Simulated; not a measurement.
# C2H5NOSi: vertical energies of changing the electron count in Python

Wanted for C2H5NOSi: vertical energies of changing the electron count.

Computed with an electronic-structure code, driven from Python. Level of theory: PBE/def2-SVPD.

### Step 1. The structure

Bond lengths: N1–C2 1.124 Å, C2–C3 1.286 Å, C3–O4 1.416 Å, C3–Si5 1.830 Å, N1–H6 1.090 Å, O4–H7 0.956 Å, Si5–H8 1.487 Å, Si5–H9 1.483 Å, Si5–H10 1.520 Å. Angles: N1–C2–C3 179.4°, C2–N1–H6 111.1°, C2–C3–O4 117.8°, C2–C3–Si5 119.4°, O4–C3–Si5 122.5°, C3–O4–H7 108.9°, C3–Si5–H8 107.5°, C3–Si5–H9 111.2°, C3–Si5–H10 112.3°, H8–Si5–H9 111.2°, H8–Si5–H10 107.1°, H9–Si5–H10 107.6°.

The script holds or builds the structure itself.

### Step 2. Script

Contents of ip_c2h5nosi.py:

```python
'''Removing and adding an electron on C2H5NOSi at fixed geometry.'''

import dft as az


def single_point(molecule, charge=0, unpaired=0):
    calc = molecule.calculation().basis(gaussian='def2-SVPD').functional('pbe').scf(lower_state_search='light')
    if charge:
        calc = calc.charge(charge)
    if unpaired:
        calc = calc.spin('collinear', total=unpaired)
    return calc.run().report['free_energy_ev']

system = (
    az.Crystal.molecule()
    .atom('N', (-1.1748, 1.9131, 0.9955))
    .atom('C', (-0.6311, 1.1507, 0.3735))
    .atom('C', (0.0019, 0.2807, -0.3317))
    .atom('O', (0.5474, 0.7043, -1.5675))
    .atom('Si', (0.3253, -1.3787, 0.3682))
    .atom('H', (-1.3004, 2.8488, 0.4498))
    .atom('H', (0.9812, -0.0374, -1.9856))
    .atom('H', (1.1365, -2.1323, -0.6251))
    .atom('H', (-0.9409, -2.0862, 0.675))
    .atom('H', (1.1379, -1.3141, 1.6509))
)

# total-energy differences at one geometry
parent = single_point(system, 0, 0)
cation = single_point(system, 1, 1)
print(f'E(N)   = {parent:.5f} eV')
print(f'E(N-1) = {cation:.5f} eV  (1 unpaired)')
print(f'vertical ionisation energy {cation - parent:.3f} eV')
anion = single_point(system, -1, 1)
print(f'E(N+1) = {anion:.5f} eV  (1 unpaired)')
print(f'vertical electron affinity {parent - anion:.3f} eV' + ('' if anion < parent else ' (unbound in this basis)'))
print(f'fundamental gap IP - EA = {cation + anion - 2 * parent:.3f} eV')
```

### Step 3. The calls as engine input

The package turns the script's settings into the engine's input (first run):

```yaml
crystal:
  periodic: [false, false, false]
  atoms:
    - { symbol: "N", position_ang: [-1.1748, 1.9131, 0.9955] }
    - { symbol: C, position_ang: [-0.6311, 1.1507, 0.3735] }
    - { symbol: C, position_ang: [0.0019, 0.2807, -0.3317] }
    - { symbol: O, position_ang: [0.5474, 0.7043, -1.5675] }
    - { symbol: Si, position_ang: [0.3253, -1.3787, 0.3682] }
    - { symbol: H, position_ang: [-1.3004, 2.8488, 0.4498] }
    - { symbol: H, position_ang: [0.9812, -0.0374, -1.9856] }
    - { symbol: H, position_ang: [1.1365, -2.1323, -0.6251] }
    - { symbol: H, position_ang: [-0.9409, -2.0862, 0.675] }
    - { symbol: H, position_ang: [1.1379, -1.3141, 1.6509] }
basis:
  gaussian:
    orbitals: def2-SVPD
hamiltonian:
  xc: pbe
scf:
  lower_state_search: light
```

### Step 4. Launch

Started as:

```bash
python ip_c2h5nosi.py
```

What it wrote:

```text
E(N)   = -13549.02568 eV
E(N-1) = -13541.72468 eV  (1 unpaired)
vertical ionisation energy 7.301 eV
E(N+1) = -13549.40775 eV  (1 unpaired)
vertical electron affinity 0.382 eV
fundamental gap IP - EA = 6.919 eV
```

It took 29 s on 1 thread of Arm Neoverse V1, shared host; peak memory 0.34 GiB.

### Step 5. Inputs of later runs

The engine's inputs for the other runs:

Run 2, against run 1:

```diff
@@ -18,0 +19,4 @@
+magnetization:
+  spin_polarized: true
+  initial_magnetization: 1.0
+total_charge: 1.0
```

Run 3, against run 1:

```diff
@@ -18,0 +19,4 @@
+magnetization:
+  spin_polarized: true
+  initial_magnetization: 1.0
+total_charge: -1.0
```

### Step 6. The runs side by side

The 3 runs, in the order started:

| run | system | unpaired or total moment | energy (eV) | <S²> | SCF cycles | CPU time (s) |
| --- | --- | --- | --- | --- | --- | --- |
| 1 | C2H5NOSi | not set | -13549.0257 | 0.00 | 23 | 4.9 |
| 2 | C2H5NOSi, charge +1 | 1 | -13541.7247 | 0.75 | 25 | 8.9 |
| 3 | C2H5NOSi, charge -1 | 1 | -13549.4078 | 0.75 | 37 | 14 |

Totals carry meaning only in balanced differences at one level of theory.

### Step 7. Outcome

```
                  quantity     value
vertical ionisation energy  7.301 eV
vertical electron affinity  0.382 eV
             runs compared         3
```

What this shows: The ionisation energy is a difference of two total energies at the neutral geometry. The anion lies below the neutral molecule at this geometry. At this unrelaxed geometry removing an electron costs 7.30 eV and adding one releases 0.38 eV. The geometry is a force-field or estimated start, not a minimum of this method, and the basis set is short of its limit. All parts are taken at fixed geometry, without zero-point energy. At an unrelaxed start these energies can be a whole eV from those at the minimum, and a small affinity can change sign.
